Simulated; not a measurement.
# Ca: which structure is lowest, part 2 of 3

2 trial structures of Ca are relaxed, then compared.

DFT PBE, scalar-relativistic, plane waves, PAW.

### Step 5. Full relaxation (candidate A)

Input file input.yaml:

```yaml
crystal:
  lattice:
    - [-1.9622092906, 1.9622092906, 2.7502181051]
    - [1.9622092906, -1.9622092906, 2.7502181051]
    - [1.9622092906, 1.9622092906, -2.7502181051]
  atoms:
    - { symbol: Ca, position: [0.5, 0.5, 0.0] }
basis:
  ecutwfc: 420
kpoints:
  mp_grid: { grid: [20, 20, 20] }
hamiltonian:
  xc: pbe
scf:
  occupations: { method: gaussian, width: 0.1 }
output:
  forces: true
  stress: true
  eigenvalues: true
relax:
  adjacent_minimum: "off"
  f_tol: 0.01
  max_steps: 80
  cell: { stress_tol: 0.05 }
```

Standard output:

```text
Warning: RAYON_NUM_THREADS=1 ignored (pool sized by the plan → 1); use --threads N
Engine: dft, aarch64-unknown-linux-gnu
Pseudopotentials: kind: paw
Pseudopotential: Ca, paw, valence charge 10, recommended cutoff 420 eV (normal), Ca.paw
Functional definition: PBE
  parameter kappa = 0.804
  parameter beta = 0.06672455060314922
  exchange = pbe_x(kappa = kappa, mu = beta*pi^2/3)
  correlation = pbe_c(beta = beta)
Crystal: 1 atoms, lattice volume = 42.356 Å³
Basis set: ecut = 420 eV, 869 PW (Γ), exchange–correlation on 54×54×54 points (8 copies of the dense FFT grid, shifted against one another)
Bands: 9, of which v1, the nominal top of the filled ones, is band 5 counted from 1 (4 counted from 0)
Symmetry: 16 space group operations
Space group: I4/mmm (ITA 139), of the structure as read, at distance tolerance 3.5e-5 Å
k-points: 641 of 8000
Non-local potential: Ca, projectors of the file, l = 0: 3, l = 1: 2, l = 2: 2
PAW form: soft (Blöchl's): semilocal exchange-correlation on the pseudo side does not see the compensation charge
PAW one-centre angular grid: Ca, 110 points (default); XC on 64 Gauss nodes
Initial density: superposition of atomic densities (neutral atoms: chi_scale 0, normalization atom), corrected by the library's trained network
Initial wavefunctions: pseudopotential atomic-orbital guess
Functional: x = pbe(κ = 0.804, μ = 0.2195149727645171), c = pbe(β = 0.06672455060314922)
SCF iter   1: F=—  HF=-1816.863149 eV  |F-HF|=—  |Δ(HF+E_count)|=         —  Δρ=8.30e-4  dr2=3.57e-4  ethr=1.77e-3  ⟨swp⟩=5.8  Hψ=47015  notcnv=0
preconditioner: auto → none  [metal: Δε(μ)=0.002 eV  Ē_g=3.531 eV  σ=0.100 eV  W_gap=0.01  n_scr=8 (ndim 8)  ℏωp=8.1 eV  f_vac=0.000  D(μ)=1.45/eV (n_scr^D=14)  sad-step TF]
SCF iter   2: F=—  HF=-1816.863238 eV  |F-HF|=—  |Δ(HF+E_count)|=   8.86e-5  Δρ=5.02e-4  dr2=1.29e-4  ethr=3.57e-6  ⟨swp⟩=2.4  Hψ=13899  notcnv=0
SCF iter   3: F=—  HF=-1816.863298 eV  |F-HF|=—  |Δ(HF+E_count)|=   6.04e-5  Δρ=1.41e-4  dr2=1.51e-5  ethr=1.29e-6  ⟨swp⟩=2.0  Hψ=6425  notcnv=0
SCF iter   4: F=—  HF=-1816.863291 eV  |F-HF|=—  |Δ(HF+E_count)|=   7.94e-6  Δρ=4.87e-5  dr2=1.08e-6  ethr=1.51e-7  ⟨swp⟩=2.6  Hψ=9038  notcnv=0
SCF iter   5: F=—  HF=-1816.863291 eV  |F-HF|=—  |Δ(HF+E_count)|=   4.22e-7  Δρ=1.62e-5  dr2=2.27e-7  ethr=1.08e-8  ⟨swp⟩=2.0  Hψ=9043  notcnv=0
SCF iter   6: F=-1816.863291 eV  HF=-1816.863291 eV  |F-HF|=1.75e-8  |Δ(HF+E_count)|=   8.64e-8  Δρ=5.43e-6  dr2=2.47e-8  ethr=1.00e-9  ⟨swp⟩=4.8  Hψ=27851  notcnv=0
SCF 1 converged in 6 iterations: F = -1816.863291 eV  dr2 = 2.47e-8
relax step   1: F+E_penalty+E_count = -1816.86329087 eV  Δ(F+E_penalty+E_count) = +0.000e0 eV  max|allowed force component| = 0.000e0 eV/Å  Δτ_max = 0.0000 Å  P = -0.068 GPa  Ω = 42.356 Å³  (6 SCF iters, dr2 threshold 1.00e-7 eV, accepted)
Crystal: 1 atoms, lattice volume = 42.283 Å³
Initial density: handed on by an earlier stage of this run
Initial wavefunctions: those handed on with the density
iter 1 solved again at ethr=1.25e-8 eV; its pass at ethr=3.10e-3 eV (dr2=1.25e-6 eV) is discarded
SCF iter   1: F=—  HF=-1816.863330 eV  |F-HF|=—  |Δ(HF+E_count)|=         —  Δρ=2.79e-5  dr2=4.94e-7  ethr=1.25e-8  ⟨swp⟩=3.1  Hψ=49291  notcnv=0
preconditioner: auto → none  [metal: Δε(μ)=0.001 eV  Ē_g=3.525 eV  σ=0.100 eV  W_gap=0.01  n_scr=8 (ndim 8)  ℏωp=8.1 eV  f_vac=0.000  D(μ)=1.46/eV (n_scr^D=14)]
SCF iter   2: F=—  HF=-1816.863328 eV  |F-HF|=—  |Δ(HF+E_count)|=   1.51e-6  Δρ=1.47e-5  dr2=9.39e-8  ethr=4.94e-9  ⟨swp⟩=2.4  Hψ=8387  notcnv=0
SCF iter   3: F=-1816.863328 eV  HF=-1816.863328 eV  |F-HF|=8.40e-10  |Δ(HF+E_count)|=   2.22e-8  Δρ=2.75e-6  dr2=3.64e-9  ethr=2.01e-10  ⟨swp⟩=4.3  Hψ=19847  notcnv=0
SCF 2 converged in 3 iterations: F = -1816.863328 eV  dr2 = 3.64e-9
relax step   2: F+E_penalty+E_count = -1816.86332813 eV  Δ(F+E_penalty+E_count) = -3.725e-5 eV  max|allowed force component| = 0.000e0 eV/Å  Δτ_max = 0.0000 Å  P = -0.038 GPa  Ω = 42.283 Å³  energy of the carried Pulay correction = +2.893e-6 eV  (3 SCF iters, dr2 threshold 2.01e-8 eV, accepted)
Crystal: 1 atoms, lattice volume = 42.156 Å³
iter 1 solved again at ethr=8.66e-8 eV; its pass at ethr=3.10e-3 eV (dr2=8.66e-6 eV) is discarded
SCF iter   1: F=—  HF=-1816.863369 eV  |F-HF|=—  |Δ(HF+E_count)|=         —  Δρ=5.69e-5  dr2=1.65e-6  ethr=8.66e-8  ⟨swp⟩=3.1  Hψ=50236  notcnv=0
SCF iter   2: F=—  HF=-1816.863368 eV  |F-HF|=—  |Δ(HF+E_count)|=   1.07e-6  Δρ=3.07e-5  dr2=4.02e-7  ethr=1.65e-8  ⟨swp⟩=1.7  Hψ=6847  notcnv=0
SCF iter   3: F=—  HF=-1816.863368 eV  |F-HF|=—  |Δ(HF+E_count)|=   1.81e-7  Δρ=5.10e-6  dr2=1.02e-8  ethr=4.02e-9  ⟨swp⟩=1.9  Hψ=6425  notcnv=0
SCF iter   4: F=-1816.863368 eV  HF=-1816.863368 eV  |F-HF|=1.57e-11  |Δ(HF+E_count)|=  4.65e-10  Δρ=7.23e-7  dr2=8.44e-11  ethr=8.29e-11  ⟨swp⟩=4.0  Hψ=17873  notcnv=0
SCF 3 converged in 4 iterations: F = -1816.863368 eV  dr2 = 8.44e-11
relax step   3: F+E_penalty+E_count = -1816.86336780 eV  Δ(F+E_penalty+E_count) = -3.967e-5 eV  max|allowed force component| = 0.000e0 eV/Å  Δτ_max = 0.0000 Å  P = +0.014 GPa  Ω = 42.156 Å³  energy of the carried Pulay correction = +7.879e-6 eV  (4 SCF iters, dr2 threshold 8.29e-9 eV, accepted)
Initial wavefunctions: pseudopotential atomic-orbital guess (no wavefunctions were taken with the density)
iter 1 solved again at ethr=5.04e-8 eV; its pass at ethr=3.10e-3 eV (dr2=5.04e-6 eV) is discarded
SCF iter   1: F=—  HF=-1816.863362 eV  |F-HF|=—  |Δ(HF+E_count)|=         —  Δρ=5.85e-6  dr2=1.75e-9  ethr=5.04e-8  ⟨swp⟩=3.4  Hψ=65348  notcnv=0
preconditioner: auto → none  [metal: Δε(μ)=0.001 eV  Ē_g=3.526 eV  σ=0.100 eV  W_gap=0.01  n_scr=8 (ndim 8)  ℏωp=8.1 eV  f_vac=0.000  D(μ)=1.46/eV (n_scr^D=14)]
SCF iter   2: F=—  HF=-1816.863360 eV  |F-HF|=—  |Δ(HF+E_count)|=   1.58e-6  Δρ=2.84e-6  dr2=3.86e-10  ethr=1.75e-11  ⟨swp⟩=2.2  Hψ=8793  notcnv=0
SCF iter   3: F=-1816.863360 eV  HF=-1816.863360 eV  |F-HF|=9.78e-12  |Δ(HF+E_count)|=   3.98e-9  Δρ=1.10e-7  dr2=6.54e-13  ethr=1.00e-12  ⟨swp⟩=4.9  Hψ=29913  notcnv=0
SCF 4 converged in 3 iterations: F = -1816.863360 eV  dr2 = 6.54e-13
relax step   4: F+E_penalty+E_count = -1816.86336001 eV  Δ(F+E_penalty+E_count) = +7.789e-6 eV  max|allowed force component| = 0.000e0 eV/Å  Δτ_max = 0.0000 Å  P = +0.014 GPa  Ω = 42.156 Å³  stress off target by 3.83e-2 GPa  SCF on the basis re-selected at this cell (its energy is not comparable with the rows above)  (3 SCF iters)
basis re-selected at this cell: Δ(F+E_penalty+E_count) = +7.789e-6 eV, ΔP = -0.000 GPa vs the last step (what re-selecting the basis moved, of the pressure what is left beyond the Pulay correction that the steps carried, after the strain that the cell walked since its last selection, with what the two solves' SCF thresholds leave and, on support functions, any second-order correction that the steps lacked; it is no measure of the basis error at this ecutwfc). This SCF's stress stands 3.83e-2 GPa from its target on what of the cell is left free (relax.cell.stress_tol is 5.00e-2 GPa) and its largest allowed force component is 0.00e0 eV/Å (relax.f_tol is 1.00e-2 eV/Å): within both
SCF converged after 3 iterations
Free energy (F): -1816.863360 eV
Harris-Foulkes:  -1816.863360 eV  (|F-HF|=9.78e-12)
Internal energy: -1816.856057 eV  (E = F + TS)
E sigma→0 (E₀):  -1816.859709 eV
Entropy (-TS):   -0.007303 eV (-7.303 meV/atom)
Fermi energy:    4.949737 eV
--- Per-component energies (eV) ---
  E_band       = -175.196563
  E_kinetic    = 275.504519
  E_local      = -848.250047  (includes V_loc(G=0)·N_el)
  E_nonlocal   = 63.653472
  E_hartree    = 283.869092
  E_xc         = -135.889280
  E_vxc        = -169.376684  (∫ρ·V_xc dr)
  E_paw        = -858.241264  (= ΣΔE_a)
  E_vpaw       = -64.466001  (= ΣTr[D̂ρ^β])
  E_aug_tail   = -0.000006  (compensation charges beyond the density's cutoff)
  E_ewald      = -597.502543
  E_smearing   = -0.007303  (= −TS)
  E_closure    = -0.000000  (closes the sum)
  Σ components = -1816.863360   (vs F -1816.863360, Δ=0.00e0)
--- Forces (eV/Å), atoms counted from 1 ---
  atom   1  Ca     0.00000000     0.00000000    -0.00000000
  max |Σ_I F_I| component: 7.57e-29 eV/Å
--- Stress (GPa, compression-positive) ---
        0.001115       0.000000       0.000000
        0.000000       0.001115      -0.000000
        0.000000       0.000000       0.038296
  P = ⅓ Tr σ = 0.0135 GPa (0.135 kbar)
--- Band table (eV; the first three rows and the last of 641) ---
  k-point 0: bands = ["-37.0775", "-17.9936", "-17.9936", "-17.9931", "0.9273", "7.2786", "7.2786", "7.3011", "8.3397"]
  k-point 1: bands = ["-37.0770", "-17.9969", "-17.9948", "-17.9944", "0.9843", "7.2183", "7.3015", "7.3232", "8.2878"]
  k-point 2: bands = ["-37.0757", "-18.0066", "-17.9983", "-17.9980", "1.1535", "7.0514", "7.3705", "7.3902", "8.1208"]
  k-point 640: bands = ["-37.0592", "-18.1235", "-18.0450", "-18.0450", "4.5070", "5.5204", "5.9498", "9.0314", "9.2226"]
--- Relaxed structure (3 steps of the walk, 3 accepted, 1 SCFs on fresh bases) ---
  F+E_penalty+E_count = -1816.86336001 eV   max|allowed force component| = 0.000e0 eV/Å   (the final SCF, on the basis selected at the relaxed cell)
  cell:  # Å, volume = 42.1565 Å³
    - [-1.9565755896048398, 1.9565755896048398, 2.7530317585780204]
    - [1.9565755896048398, -1.9565755896048398, 2.7530317585780204]
    - [1.9565755896048398, 1.9565755896048398, -2.7530317585780204]
  atoms:
    - { symbol: Ca, position: [0.49999999999999994, 0.49999999999999994, 7.280753707981121e-36] }
```

It took 59 s on 1 thread of an Arm CPU, shared host; peak memory 0.55 GiB.

The steps of the relaxation:

| step | E - E(step 1) (eV/cell) | largest force component (eV/Å) | pressure (GPa) | volume (Å³) |
| --- | --- | --- | --- | --- |
| 1 | 0.0000 | 0.0000 | -0.07 | 42.36 |
| 2 | 0.0000 | 0.0000 | -0.04 | 42.28 |
| 3 | -0.0001 | 0.0000 | 0.01 | 42.16 |
| 4 | -0.0001 | 0.0000 | 0.01 | 42.16 |

Step 1 is the start. Step 4 repeats the geometry before it on a plane-wave basis chosen anew for that cell, so its energy need not be comparable with the rows above.

Lengths and angles in the start's conventional setting:

|  | before | after | change |
| --- | --- | --- | --- |
| a (Å) | 3.924 | 3.913 | -0.3 % |
| b (Å) | 3.924 | 3.913 | -0.3 % |
| c (Å) | 5.500 | 5.506 | +0.1 % |
| volume (Å³/atom) | 42.36 | 42.16 | -0.5 % |
| shortest distance (Å) | 3.907 | 3.903 | -0.1 % |
| space group (0.01 Å) | I4/mmm | I4/mmm | same |

Forces and stress were held to the start's 16 operations: a distortion of lower symmetry was not tested.

### Step 6. Candidate B: N type (P2_13, No. 198)

The structure is cubic, space group P2_13 (No. 198). Conventional cell: a = 5.863 Å, b = 5.863 Å, c = 5.863 Å, α = 90.00°, β = 90.00°, γ = 90.00°. Around Ca (site symmetry 3) lie 12 Ca at 3.92 to 4.42 Å.

```xyz
4
Lattice="5.8628 0.0000 0.0000 0.0000 5.8628 0.0000 0.0000 0.0000 5.8628" Properties=species:S:1:pos:R:3 pbc="T T T"
Ca    0.1759    0.1759    0.1759
Ca    2.7555    5.6870    3.1073
Ca    3.1073    2.7555    5.6870
Ca    5.6870    3.1073    2.7555
```

### Step 7. A first look at the start (candidate B)

Input file input.yaml:

```yaml
crystal:
  lattice:
    - [5.862847542, 0.0, 0.0]
    - [0.0, 5.862847542, 0.0]
    - [0.0, 0.0, 5.862847542]
  atoms:
    - { symbol: Ca, position: [0.03, 0.03, 0.03] }
    - { symbol: Ca, position: [0.47, 0.97, 0.53] }
    - { symbol: Ca, position: [0.53, 0.47, 0.97] }
    - { symbol: Ca, position: [0.97, 0.53, 0.47] }
basis:
  ecutwfc: 420
kpoints:
  mp_grid: { grid: [4, 4, 4] }
hamiltonian:
  xc: pbe
scf:
  occupations: { method: gaussian, width: 0.1 }
  lower_state_search: "off"
output:
  forces: true
  stress: true
  eigenvalues: true
```

Standard output, cut to the lines that bear on the results:

```text
[...]
SCF converged after 6 iterations
Free energy (F): -7266.941604 eV
[...]
E sigma→0 (E₀):  -7266.928036 eV
Entropy (-TS):   -0.027136 eV (-6.784 meV/atom)
Fermi energy:    3.746442 eV
[...]
--- Forces (eV/Å), atoms counted from 1 ---
  atom   1  Ca    -0.26285466    -0.26285466    -0.26285466
  atom   2  Ca     0.26285466     0.26285466    -0.26285466
  atom   3  Ca    -0.26285466     0.26285466     0.26285466
  atom   4  Ca     0.26285466    -0.26285466     0.26285466
[...]
--- Stress (GPa, compression-positive) ---
       -1.768155      -0.000000       0.000000
       -0.000000      -1.768155       0.000000
        0.000000       0.000000      -1.768155
  P = ⅓ Tr σ = -1.7682 GPa (-17.682 kbar)
--- Band table (eV; the first three rows and the last of 11) ---
[...]
```

It took 6 s on 1 thread of an Arm CPU, shared host; peak memory 0.33 GiB.

The probe gives pressure -1.8 GPa, largest force 0.46 eV/Å, gap on this mesh none (metal). The gap decides the next run's mesh: 8×8×8 points.

(Part 2 of 3 ends here.)
